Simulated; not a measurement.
## BGe: vertical and adiabatic energies of changing the electron count, step by step

With the program through its Python package.

Run as a notebook:

In [1]:
```python
import itertools

import dft as az
from ase import Atoms
from ase.data import atomic_numbers, covalent_radii
import numpy as np
```

In [2]:
```python
atoms = Atoms(["Ge", "B"], positions=[
    (0.0, 0.0, 0.0),
    (0.0, 0.0, 1.975),
])
molecule = az.Crystal.molecule_from_ase(atoms)
```

In [3]:
```python
job = molecule.calculation().basis(gaussian="def2-SVP").functional("cam_b3lyp").spin("collinear", total=3)
symbols = [site.symbol for site in molecule.cartesian_sites]
start = np.array([site.position_ang for site in molecule.cartesian_sites], dtype=float)
r = job.relax(force_tolerance=0.01).run().report
end = np.array(r["positions_ang"])
```

In [4]:
```python
minimum = az.Crystal.molecule()
for symbol, place in zip(symbols, end):
    minimum = minimum.atom(symbol, place.tolist())
ion = (
    minimum.calculation()
    .basis(gaussian="def2-SVP")  # atom-centred Gaussian functions
    .functional("cam_b3lyp")
    .charge(1)
    .spin("collinear", total=2)  # spin-polarised run
)
vertical = ion.run().report
settled = ion.relax(force_tolerance=0.01, max_steps=80).run().report
print(f"vertical ionisation energy   {vertical['free_energy_ev'] - r['free_energy_ev']:.3f} eV")
print(f"adiabatic, no zero point     {settled['free_energy_ev'] - r['free_energy_ev']:.3f} eV")
print(f"relaxation energy of the ion {vertical['free_energy_ev'] - settled['free_energy_ev']:.3f} eV")
ionised = np.array(settled["positions_ang"])
# pairs closer than 1.2 times the sum of covalent radii, before or after
radius = [covalent_radii[atomic_numbers[s]] for s in symbols]
span = lambda where, i, j: np.linalg.norm(where[i] - where[j])
bonded = [(i, j) for i, j in itertools.combinations(range(len(symbols)), 2) if min(span(end, i, j), span(ionised, i, j)) < 1.2 * (radius[i] + radius[j])]
print("pair        before    after (A)")
for i, j in bonded:
    print(f"{symbols[i]}{i}-{symbols[j]}{j}".ljust(10), f"{span(end, i, j):8.4f} {span(ionised, i, j):8.4f}")
```
```text
vertical ionisation energy   8.818 eV
adiabatic, no zero point     8.594 eV
relaxation energy of the ion 0.224 eV
pair        before    after (A)
Ge0-B1       1.9651   2.1613
```

Reading the output:
- The energies are electronic: no zero-point or thermal terms, and the basis set is short of its limit. The product may relax into another structure. 
- The species is open-shell (spin multiplicity 4).
- Only the spin states typed were run; another state of an ion can lie lower, by up to an eV or two.
- The spin state was assumed, and another may lie lower.
- Timing: 22 s on 1 thread of Arm Neoverse V2, with other jobs on the host, peak memory 0.2 GiB.

(Lines on the test bed's own set-up are left out of the output.)
